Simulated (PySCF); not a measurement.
**C4H9Ga: NMR shifts at several levels of theory**

Aim: compute the NMR shifts of C4H9Ga (`C/C=[CH]\[GaH][CH3]`) at several levels, and see how far they spread and what each costs.

The runs use PySCF 2.14.0, with density-fitted response routines of our own; the level of theory stands in each step. All values are computed, except where a source is named. Atoms are numbered from 0 throughout.

1 further run of the same task is left out (for a known fault of the program).

## 1. Starting geometry

14 atoms, charge 0, multiplicity 1; geometry from: GFN2-xTB. The atoms were then displaced at random by about 0.01 Å, so the start is not that level's minimum.

Bonds of the start (Å): C0–C1 1.47, C1–C2 1.32, C2–Ga3 2.06, Ga3–C4 2.00, C0–H5 1.12, C0–H6 1.10, C0–H7 1.08, C1–H8 1.07, C2–H9 1.09, Ga3–H10 1.61, C4–H11 1.10, C4–H12 1.08, C4–H13 1.07.

## 2. Relaxing the molecule at PBE0-D3(BJ)/def2-SVP

The job: settings as JSON, then the geometry in Å.

```
{"job": {"xc": "PBE0", "basis": "def2-SVP", "d3": "d3bj", "grid": 1, "shake": 0.01, "kind": "geom"}, "charge": 0, "multiplicity": 1}
C     -2.402650     0.386830     0.340560
C     -1.729510    -0.751650    -0.292970
C     -0.421290    -0.845410    -0.412140
Ga     1.046320     0.462720     0.194870
C      2.976690     0.070020    -0.153770
H     -3.104020     0.883940    -0.382190
H     -1.679940     1.145230     0.676930
H     -3.006900     0.085790     1.179520
H     -2.380700    -1.528540    -0.642110
H     -0.002150    -1.743880    -0.873650
H      0.641290     1.809530     0.977900
H      3.542040     0.993620    -0.358110
H      3.426390    -0.376390     0.717830
H      3.087280    -0.606870    -0.980430
```

Started as:

```sh
$ OMP_NUM_THREADS=1 python probes_run.py task.json out
```

The driver reads the jobs from task.json and runs them one after another.

The program printed:

```text
step   0  E = -2081.85426626  max force = 0.055411
step   1  E = -2081.86098515  max force = 0.010964
step   2  E = -2081.86149414  max force = 0.005093
step   3  E = -2081.86184679  max force = 0.006188
step   4  E = -2081.86198718  max force = 0.004043
step   5  E = -2081.86218623  max force = 0.000818
step   6  E = -2081.86220670  max force = 0.000573
step   7  E = -2081.86222368  max force = 0.000280
step   8  E = -2081.86223150  max force = 0.000225
optimisation converged
```

It took 74 s on 1 thread of Arm Neoverse V1, shared host; peak memory 0.55 GiB.

Step by step:

| step | energy from step 0 (eV) | largest force component (eV/Å) |
| --- | --- | --- |
| 0 | 0.0000 | 2.8493 |
| 1 | -0.1828 | 0.5638 |
| 2 | -0.1967 | 0.2619 |
| 3 | -0.2063 | 0.3182 |
| 4 | -0.2101 | 0.2079 |
| 5 | -0.2155 | 0.0421 |
| 6 | -0.2161 | 0.0295 |
| 7 | -0.2165 | 0.0144 |
| 8 | -0.2167 | 0.0116 |

Close pairs (by a distance rule), those that changed most:

| bond | before (Å) | after (Å) | change (Å) |
| --- | --- | --- | --- |
| C2–Ga3 | 2.058 | 1.954 | -0.103 |
| Ga3–H10 | 1.610 | 1.578 | -0.032 |
| Ga3–C4 | 2.001 | 1.970 | -0.031 |
| C1–C2 | 1.317 | 1.347 | +0.030 |
| C1–H8 | 1.072 | 1.101 | +0.029 |
| C4–H13 | 1.074 | 1.101 | +0.026 |
| C0–H7 | 1.077 | 1.103 | +0.026 |
| C4–H12 | 1.078 | 1.104 | +0.026 |

The final coordinates are the input of the step that follows.

| at the end point | value |
| --- | --- |
| point group (found at 0.08 Å tolerance) | C1 |
| rotational constants (GHz, main isotopes) | 10.335, 1.550, 1.371 |
| dipole moment (D) | 0.71 |

## 3. NMR shieldings: PBE0/pcSseg-1

The job: settings as JSON, then the geometry in Å.

```
{"job": {"kind": "nmr", "xc": "PBE0", "basis": "pcSseg-1", "pop": false}, "charge": 0, "multiplicity": 1}
C     -2.410616     0.252520     0.502100
C     -1.604512    -0.866360    -0.067883
C     -0.277837    -0.880239    -0.300318
Ga     0.999853     0.556919     0.048602
C      2.898500     0.285646    -0.400797
H     -3.198344     0.562625    -0.205386
H     -1.795672     1.130165     0.744900
H     -2.932709    -0.072534     1.417937
H     -2.190675    -1.765088    -0.316797
H      0.118974    -1.811007    -0.728773
H      0.537739     1.914217     0.707524
H      3.395719     1.231006    -0.665014
H      3.426415    -0.124156     0.477534
H      3.029520    -0.430591    -1.226049
```

Level: GIAO PBE0/pcSseg-1 NMR shielding, non-relativistic, gas phase.

The program printed:

```text
coarse grid: 50384 points
cycle   1  E = -2081.8763021122  dE = -3.617e-01  |g| = 1.037e+00  |ddm| = 3.336e+00
cycle   2  E = -2081.8076841523  dE =  6.862e-02  |g| = 1.220e+00  |ddm| = 1.221e+00
cycle   3  E = -2081.9905745759  dE = -1.829e-01  |g| = 7.436e-02  |ddm| = 7.711e-01
cycle   4  E = -2081.9912117927  dE = -6.372e-04  |g| = 2.803e-02  |ddm| = 6.947e-02
cycle   5  E = -2081.9913998333  dE = -1.880e-04  |g| = 6.616e-03  |ddm| = 2.638e-02
cycle   6  E = -2081.9914091661  dE = -9.333e-06  |g| = 3.254e-03  |ddm| = 7.817e-03
cycle   7  E = -2081.9914117657  dE = -2.600e-06  |g| = 4.824e-04  |ddm| = 2.729e-03
final grid: 106472 points
cycle   8  E = -2081.9914330038  dE =  3.446e-09  |g| = 5.984e-04  |ddm| = 1.496e-03
cycle   9  E = -2081.9914328871  dE =  1.167e-07  |g| = 8.986e-04  |ddm| = 1.233e-03
cycle  10  E = -2081.9914330974  dE = -2.104e-07  |g| = 1.133e-04  |ddm| = 7.466e-04
cycle  11  E = -2081.9914331009  dE = -3.443e-09  |g| = 1.925e-05  |ddm| = 1.070e-04
cycle  12  E = -2081.9914331010  dE = -9.186e-11  |g| = 2.137e-06  |ddm| = 1.888e-05
converged SCF energy = -2081.9914331010

GIAO shielding tensors (ppm)
atom      isotropic    diamagn.    paramagn.     s11        s22        s33       span
  0 C      161.223     249.453     -88.230    144.331    157.681    181.656     37.325
  1 C       22.168     254.727    -232.559   -104.138     19.421    151.220    255.358
  2 C       40.258     260.326    -220.068    -78.329     40.223    158.879    237.208
  3 Ga    1137.327    2639.126   -1501.799    894.984   1160.374   1356.622    461.637
  4 C      186.937     253.644     -66.707    169.032    190.855    200.925     31.894
  5 H       29.409      28.151       1.258     26.224     26.929     35.074      8.850
  6 H       28.397      31.210      -2.812     23.428     29.372     32.392      8.965
  7 H       29.414      28.150       1.264     26.224     26.924     35.095      8.871
  8 H       24.148      30.173      -6.025     21.863     23.052     27.530      5.668
  9 H       24.838      32.728      -7.889     22.521     23.584     28.410      5.888
 10 H       24.874      29.192      -4.318     19.895     21.245     33.483     13.588
 11 H       30.867      28.839       2.028     26.189     28.110     38.301     12.111
 12 H       31.371      29.306       2.065     27.288     27.874     38.951     11.662
 13 H       30.903      30.542       0.361     26.119     28.623     37.968     11.850
```

Run time: 16 s. Hardware: 1 thread of Arm Neoverse V1, shared host; peak memory 0.86 GiB.

The references, computed at this level on geometries of the same kind, shield at (ppm): ¹H TMS 31.27, ¹³C TMS 184.4, ⁷¹Ga GaH4- 1710. Their shielding less the atom's gives the shift. The references are single molecules in the gas phase. Shifts against hydride references such as AlH4− lie on their own scale. Atoms listed in one row are averaged.

| atoms | environment | σ (ppm) | δ (ppm) |
| --- | --- | --- | --- |
| C1 | alkene CH | 22.2 | 162.2 |
| C2 | alkene CH | 40.3 | 144.2 |
| C0 | allylic methyl carbon | 161.2 | 23.2 |
| C4 | methyl carbon bonded to Ga | 186.9 | -2.5 |
| H8 | hydrogen on an alkene CH | 24.15 | 7.12 |
| H9 | hydrogen on an alkene CH | 24.84 | 6.43 |
| H10 | hydrogen on a Ga bonded to 2 C | 24.87 | 6.39 |
| H5, H6, H7 | hydrogen on an allylic methyl carbon | 29.07 | 2.19 |
| H11, H12, H13 | hydrogen on a methyl carbon bonded to Ga | 31.05 | 0.22 |
| Ga3 | Ga bonded to 2 C, H | 1137 | 573 |

## 4. Nuclear shieldings: mPW1PW91/pcSseg-1

Same as in step 3 but for these lines:

```diff
@@ -1,2 +1,2 @@
-{"job": {"kind": "nmr", "xc": "PBE0", "basis": "pcSseg-1", "pop": false}, "charge": 0, "multiplicity": 1}
+{"job": {"kind": "nmr", "xc": "mPW1PW91", "basis": "pcSseg-1", "pop": false}, "charge": 0, "multiplicity": 1}
 C     -2.410616     0.252520     0.502100
```

Method: GIAO mPW1PW91/pcSseg-1 NMR shielding, non-relativistic, gas phase.

The program printed:

```text
coarse grid: 50384 points
cycle   1  E = -2082.4536880787  dE = -3.604e-01  |g| = 1.027e+00  |ddm| = 3.337e+00
cycle   2  E = -2082.3859804458  dE =  6.771e-02  |g| = 1.210e+00  |ddm| = 1.221e+00
cycle   3  E = -2082.5674955187  dE = -1.815e-01  |g| = 7.414e-02  |ddm| = 7.695e-01
cycle   4  E = -2082.5681121450  dE = -6.166e-04  |g| = 2.860e-02  |ddm| = 6.874e-02
cycle   5  E = -2082.5683069296  dE = -1.948e-04  |g| = 6.693e-03  |ddm| = 2.663e-02
cycle   6  E = -2082.5683164268  dE = -9.497e-06  |g| = 3.315e-03  |ddm| = 7.873e-03
cycle   7  E = -2082.5683191304  dE = -2.704e-06  |g| = 4.838e-04  |ddm| = 2.791e-03
final grid: 106472 points
cycle   8  E = -2082.5683267060  dE = -2.252e-09  |g| = 5.882e-04  |ddm| = 1.559e-03
cycle   9  E = -2082.5683265935  dE =  1.126e-07  |g| = 8.830e-04  |ddm| = 1.225e-03
cycle  10  E = -2082.5683267969  dE = -2.034e-07  |g| = 1.107e-04  |ddm| = 7.374e-04
cycle  11  E = -2082.5683268002  dE = -3.266e-09  |g| = 1.929e-05  |ddm| = 1.049e-04
cycle  12  E = -2082.5683268003  dE = -1.023e-10  |g| = 2.141e-06  |ddm| = 1.948e-05
converged SCF energy = -2082.5683268003

GIAO shielding tensors (ppm)
atom      isotropic    diamagn.    paramagn.     s11        s22        s33       span
  0 C      160.279     249.361     -89.082    143.568    156.774    180.496     36.928
  1 C       21.370     254.795    -233.425   -105.357     19.007    150.460    255.817
  2 C       39.478     260.499    -221.021    -79.290     39.575    158.149    237.438
  3 Ga    1132.368    2639.317   -1506.949    889.641   1155.709   1351.754    462.113
  4 C      185.818     253.710     -67.892    168.178    189.705    199.570     31.392
  5 H       29.461      28.175       1.286     26.296     26.997     35.091      8.795
  6 H       28.462      31.271      -2.809     23.524     29.448     32.413      8.889
  7 H       29.466      28.174       1.292     26.296     26.991     35.111      8.815
  8 H       24.225      30.229      -6.004     21.964     23.114     27.597      5.633
  9 H       24.916      32.820      -7.904     22.606     23.658     28.484      5.878
 10 H       24.961      29.275      -4.314     19.985     21.329     33.570     13.584
 11 H       30.916      28.882       2.035     26.280     28.183     38.286     12.005
 12 H       31.407      29.372       2.035     27.366     27.945     38.911     11.545
 13 H       30.951      30.620       0.331     26.208     28.694     37.952     11.744
```

Run time: 17 s. Hardware: 1 thread of Arm Neoverse V1, shared host; peak memory 0.86 GiB.

This run: δ C1 162.2, C2 144.1, C0 23.3, C4 -2.3, H8 7.09, H9 6.40 ppm.

## 5. Nuclear shieldings: WP04/pcSseg-1

Same as in step 4 but for these lines:

```diff
@@ -1,2 +1,2 @@
-{"job": {"kind": "nmr", "xc": "mPW1PW91", "basis": "pcSseg-1", "pop": false}, "charge": 0, "multiplicity": 1}
+{"job": {"kind": "nmr", "xc": "WP04", "basis": "pcSseg-1", "pop": false}, "charge": 0, "multiplicity": 1}
 C     -2.410616     0.252520     0.502100
```

Method: GIAO WP04/pcSseg-1 NMR shielding, non-relativistic, gas phase.

The program printed:

```text
coarse grid: 50384 points
cycle   1  E = -2097.1623144733  dE = -3.960e-01  |g| = 8.239e-01  |ddm| = 3.378e+00
cycle   2  E = -2097.0262500811  dE =  1.361e-01  |g| = 1.073e+00  |ddm| = 1.519e+00
cycle   3  E = -2097.3165342888  dE = -2.903e-01  |g| = 9.972e-02  |ddm| = 9.973e-01
cycle   4  E = -2097.3179603922  dE = -1.426e-03  |g| = 5.015e-02  |ddm| = 1.111e-01
cycle   5  E = -2097.3184037006  dE = -4.433e-04  |g| = 1.067e-02  |ddm| = 3.895e-02
cycle   6  E = -2097.3184273379  dE = -2.364e-05  |g| = 6.064e-03  |ddm| = 1.277e-02
cycle   7  E = -2097.3184365023  dE = -9.164e-06  |g| = 1.271e-03  |ddm| = 5.629e-03
final grid: 106472 points
cycle   8  E = -2097.3184400199  dE =  1.036e-06  |g| = 2.431e-03  |ddm| = 3.989e-03
cycle   9  E = -2097.3184346881  dE =  5.332e-06  |g| = 5.121e-03  |ddm| = 5.995e-03
cycle  10  E = -2097.3184415268  dE = -6.839e-06  |g| = 4.407e-04  |ddm| = 4.017e-03
cycle  11  E = -2097.3184415722  dE = -4.533e-08  |g| = 4.265e-05  |ddm| = 3.686e-04
cycle  12  E = -2097.3184415728  dE = -6.153e-10  |g| = 5.039e-06  |ddm| = 6.166e-05
converged SCF energy = -2097.3184415728

GIAO shielding tensors (ppm)
atom      isotropic    diamagn.    paramagn.     s11        s22        s33       span
  0 C      149.006     250.145    -101.139    133.165    145.621    168.230     35.065
  1 C       12.861     255.653    -242.792   -114.017     14.443    138.158    252.175
  2 C       28.365     261.953    -233.588    -91.571     28.895    147.769    239.340
  3 Ga    1173.378    2645.599   -1472.221    963.184   1212.053   1344.898    381.713
  4 C      173.698     254.042     -80.344    159.484    176.956    184.653     25.169
  5 H       29.769      28.157       1.612     26.866     27.461     34.979      8.112
  6 H       28.942      32.729      -3.787     24.290     29.988     32.547      8.257
  7 H       29.771      28.149       1.622     26.866     27.456     34.992      8.126
  8 H       24.934      30.447      -5.513     22.861     23.757     28.185      5.324
  9 H       25.571      33.473      -7.902     23.040     24.532     29.142      6.103
 10 H       26.098      30.811      -4.714     21.006     22.503     34.784     13.778
 11 H       31.261      29.016       2.245     27.060     28.725     38.000     10.940
 12 H       31.621      29.791       1.830     28.014     28.473     38.375     10.362
 13 H       31.282      31.189       0.093     26.954     29.188     37.704     10.750
```

Run time: 16 s. Hardware: 1 thread of Arm Neoverse V1, shared host; peak memory 0.86 GiB.

This run: δ C1 159.6, C2 144.1, C0 23.4, C4 -1.3, H8 6.63, H9 5.99 ppm.

## 6. NMR shieldings: B97-2/pcSseg-1

Same as in step 5 but for these lines:

```diff
@@ -1,2 +1,2 @@
-{"job": {"kind": "nmr", "xc": "WP04", "basis": "pcSseg-1", "pop": false}, "charge": 0, "multiplicity": 1}
+{"job": {"kind": "nmr", "xc": "B97-2", "basis": "pcSseg-1", "pop": false}, "charge": 0, "multiplicity": 1}
 C     -2.410616     0.252520     0.502100
```

Level: GIAO B97-2/pcSseg-1 NMR shielding, non-relativistic, gas phase.

The program printed:

```text
coarse grid: 50384 points
cycle   1  E = -2082.7808764669  dE = -3.829e-01  |g| = 9.326e-01  |ddm| = 3.334e+00
cycle   2  E = -2082.7123076777  dE =  6.857e-02  |g| = 1.116e+00  |ddm| = 1.203e+00
cycle   3  E = -2082.8851942210  dE = -1.729e-01  |g| = 7.722e-02  |ddm| = 7.645e-01
cycle   4  E = -2082.8858785321  dE = -6.843e-04  |g| = 3.115e-02  |ddm| = 7.453e-02
cycle   5  E = -2082.8861110292  dE = -2.325e-04  |g| = 7.296e-03  |ddm| = 2.925e-02
cycle   6  E = -2082.8861227076  dE = -1.168e-05  |g| = 3.432e-03  |ddm| = 8.378e-03
cycle   7  E = -2082.8861256315  dE = -2.924e-06  |g| = 5.595e-04  |ddm| = 3.050e-03
final grid: 106472 points
cycle   8  E = -2082.8861166024  dE =  3.189e-08  |g| = 7.709e-04  |ddm| = 1.832e-03
cycle   9  E = -2082.8861163580  dE =  2.444e-07  |g| = 1.242e-03  |ddm| = 1.693e-03
cycle  10  E = -2082.8861167535  dE = -3.955e-07  |g| = 1.470e-04  |ddm| = 1.050e-03
cycle  11  E = -2082.8861167592  dE = -5.745e-09  |g| = 2.099e-05  |ddm| = 1.331e-04
cycle  12  E = -2082.8861167593  dE = -1.301e-10  |g| = 2.528e-06  |ddm| = 2.488e-05
converged SCF energy = -2082.8861167593

GIAO shielding tensors (ppm)
atom      isotropic    diamagn.    paramagn.     s11        s22        s33       span
  0 C      160.554     249.316     -88.762    144.221    156.956    180.486     36.265
  1 C       25.255     254.668    -229.413    -97.913     23.663    150.013    247.926
  2 C       43.083     260.306    -217.223    -72.498     43.717    158.031    230.529
  3 Ga    1146.471    2640.390   -1493.918    909.212   1174.207   1355.994    446.782
  4 C      185.871     253.405     -67.534    169.096    189.556    198.960     29.864
  5 H       29.513      28.203       1.310     26.374     27.079     35.088      8.714
  6 H       28.528      31.474      -2.945     23.626     29.526     32.432      8.806
  7 H       29.518      28.201       1.317     26.374     27.073     35.107      8.733
  8 H       24.323      30.271      -5.948     22.077     23.277     27.616      5.539
  9 H       25.039      32.894      -7.855     22.792     23.814     28.512      5.720
 10 H       25.087      29.501      -4.414     20.108     21.461     33.691     13.583
 11 H       30.987      28.925       2.062     26.410     28.271     38.282     11.872
 12 H       31.459      29.432       2.028     27.474     28.044     38.860     11.386
 13 H       31.022      30.679       0.343     26.339     28.782     37.946     11.607
```

Run time: 16 s. Hardware: 1 thread of Arm Neoverse V1, shared host; peak memory 0.86 GiB.

This run: δ C1 158.4, C2 140.6, C0 23.1, C4 -2.2, H8 7.05, H9 6.34 ppm.

## 7. Shielding tensors: BHandHLYP/pcSseg-1

Same as in step 6 but for these lines:

```diff
@@ -1,2 +1,2 @@
-{"job": {"kind": "nmr", "xc": "B97-2", "basis": "pcSseg-1", "pop": false}, "charge": 0, "multiplicity": 1}
+{"job": {"kind": "nmr", "xc": "BHandHLYP", "basis": "pcSseg-1", "pop": false}, "charge": 0, "multiplicity": 1}
 C     -2.410616     0.252520     0.502100
```

Method: GIAO BHandHLYP/pcSseg-1 NMR shielding, non-relativistic, gas phase.

The program printed:

```text
coarse grid: 50384 points
cycle   1  E = -2082.2349690122  dE = -3.007e-01  |g| = 7.926e-01  |ddm| = 3.262e+00
cycle   2  E = -2082.2448846337  dE = -9.916e-03  |g| = 7.483e-01  |ddm| = 7.757e-01
cycle   3  E = -2082.3042860931  dE = -5.940e-02  |g| = 5.682e-02  |ddm| = 4.170e-01
cycle   4  E = -2082.3046246701  dE = -3.386e-04  |g| = 1.874e-02  |ddm| = 4.331e-02
cycle   5  E = -2082.3047064630  dE = -8.179e-05  |g| = 4.355e-03  |ddm| = 1.790e-02
cycle   6  E = -2082.3047107125  dE = -4.249e-06  |g| = 2.228e-03  |ddm| = 5.085e-03
final grid: 106472 points
cycle   7  E = -2082.3047135207  dE =  6.614e-07  |g| = 2.760e-03  |ddm| = 3.747e-03
cycle   8  E = -2082.3047122680  dE =  1.253e-06  |g| = 3.564e-03  |ddm| = 4.699e-03
cycle   9  E = -2082.3047153979  dE = -3.130e-06  |g| = 1.036e-04  |ddm| = 2.684e-03
cycle  10  E = -2082.3047154006  dE = -2.745e-09  |g| = 8.252e-06  |ddm| = 8.154e-05
cycle  11  E = -2082.3047154007  dE = -3.365e-11  |g| = 3.358e-06  |ddm| = 1.655e-05
converged SCF energy = -2082.3047154007

GIAO shielding tensors (ppm)
atom      isotropic    diamagn.    paramagn.     s11        s22        s33       span
  0 C      161.636     248.017     -86.382    145.915    157.502    181.490     35.575
  1 C       19.541     254.509    -234.967   -116.007     22.388    152.243    268.249
  2 C       39.343     260.251    -220.909    -86.442     43.357    161.113    247.556
  3 Ga    1206.571    2638.930   -1432.360    985.847   1233.686   1400.181    414.334
  4 C      187.846     252.220     -64.374    171.843    190.401    201.293     29.450
  5 H       29.614      28.232       1.382     26.363     27.104     35.376      9.013
  6 H       28.634      31.292      -2.659     23.579     29.611     32.711      9.132
  7 H       29.619      28.231       1.387     26.364     27.098     35.394      9.030
  8 H       24.445      30.255      -5.810     22.081     23.173     28.082      6.001
  9 H       25.229      32.922      -7.693     23.053     23.792     28.842      5.789
 10 H       25.400      29.557      -4.157     20.253     21.827     34.119     13.866
 11 H       31.128      28.945       2.183     26.413     28.276     38.695     12.281
 12 H       31.588      29.382       2.205     27.486     28.073     39.204     11.719
 13 H       31.155      30.568       0.588     26.292     28.854     38.320     12.028
```

Run time: 16 s. Hardware: 1 thread of Arm Neoverse V1, shared host; peak memory 0.86 GiB.

In short: δ C1 164.4, C2 144.6, C0 22.3, C4 -3.9, H8 7.00, H9 6.21 ppm.

## 8. Shielding tensors: CAM-B3LYP/pcSseg-1

Same as in step 7 but for these lines:

```diff
@@ -1,2 +1,2 @@
-{"job": {"kind": "nmr", "xc": "BHandHLYP", "basis": "pcSseg-1", "pop": false}, "charge": 0, "multiplicity": 1}
+{"job": {"kind": "nmr", "xc": "CAM-B3LYP", "basis": "pcSseg-1", "pop": false}, "charge": 0, "multiplicity": 1}
 C     -2.410616     0.252520     0.502100
```

With the program's defaults for keys left out, this is: GIAO CAM-B3LYP/pcSseg-1 NMR shielding, non-relativistic, gas phase.

The program printed:

```text
coarse grid: 50384 points
cycle   1  E = -2082.3803377164  dE = -2.890e-01  |g| = 9.892e-01  |ddm| = 3.277e+00
cycle   2  E = -2082.3668546984  dE =  1.348e-02  |g| = 1.043e+00  |ddm| = 9.472e-01
cycle   3  E = -2082.4729956333  dE = -1.061e-01  |g| = 6.498e-02  |ddm| = 5.434e-01
cycle   4  E = -2082.4733508814  dE = -3.552e-04  |g| = 2.246e-02  |ddm| = 4.586e-02
cycle   5  E = -2082.4734730295  dE = -1.221e-04  |g| = 3.473e-03  |ddm| = 1.960e-02
cycle   6  E = -2082.4734763343  dE = -3.305e-06  |g| = 1.972e-03  |ddm| = 5.905e-03
final grid: 106472 points
cycle   7  E = -2082.4734788743  dE =  6.099e-07  |g| = 2.537e-03  |ddm| = 3.281e-03
cycle   8  E = -2082.4734776107  dE =  1.264e-06  |g| = 3.427e-03  |ddm| = 4.110e-03
cycle   9  E = -2082.4734804399  dE = -2.829e-06  |g| = 1.031e-04  |ddm| = 2.398e-03
cycle  10  E = -2082.4734804425  dE = -2.660e-09  |g| = 1.433e-05  |ddm| = 8.128e-05
cycle  11  E = -2082.4734804426  dE = -6.185e-11  |g| = 6.682e-06  |ddm| = 2.547e-05
converged SCF energy = -2082.4734804426

GIAO shielding tensors (ppm)
atom      isotropic    diamagn.    paramagn.     s11        s22        s33       span
  0 C      160.241     248.165     -87.924    143.774    156.154    180.794     37.020
  1 C       17.372     254.059    -236.687   -115.106     17.232    149.990    265.096
  2 C       35.708     259.228    -223.520    -87.882     37.128    157.880    245.762
  3 Ga    1100.198    2639.278   -1539.080    841.001   1109.903   1349.688    508.686
  4 C      185.135     251.475     -66.341    166.669    189.039    199.696     33.027
  5 H       29.523      28.101       1.422     26.354     27.100     35.114      8.760
  6 H       28.483      31.396      -2.912     23.478     29.458     32.514      9.035
  7 H       29.527      28.099       1.429     26.353     27.095     35.134      8.781
  8 H       24.322      30.069      -5.747     22.030     23.107     27.828      5.798
  9 H       25.034      32.556      -7.522     22.691     23.742     28.668      5.977
 10 H       24.938      29.491      -4.553     19.965     21.381     33.468     13.503
 11 H       30.922      28.714       2.208     26.324     28.194     38.248     11.924
 12 H       31.435      29.154       2.281     27.451     27.950     38.905     11.454
 13 H       30.947      30.357       0.590     26.221     28.725     37.894     11.673
```

Wall time 23 s (1 thread of Arm Neoverse V1, shared host); peak memory 0.91 GiB.

This run: δ C1 165.1, C2 146.7, C0 22.2, C4 -2.7, H8 7.01, H10 6.39 ppm.

(Continued in part 2 of 2.)
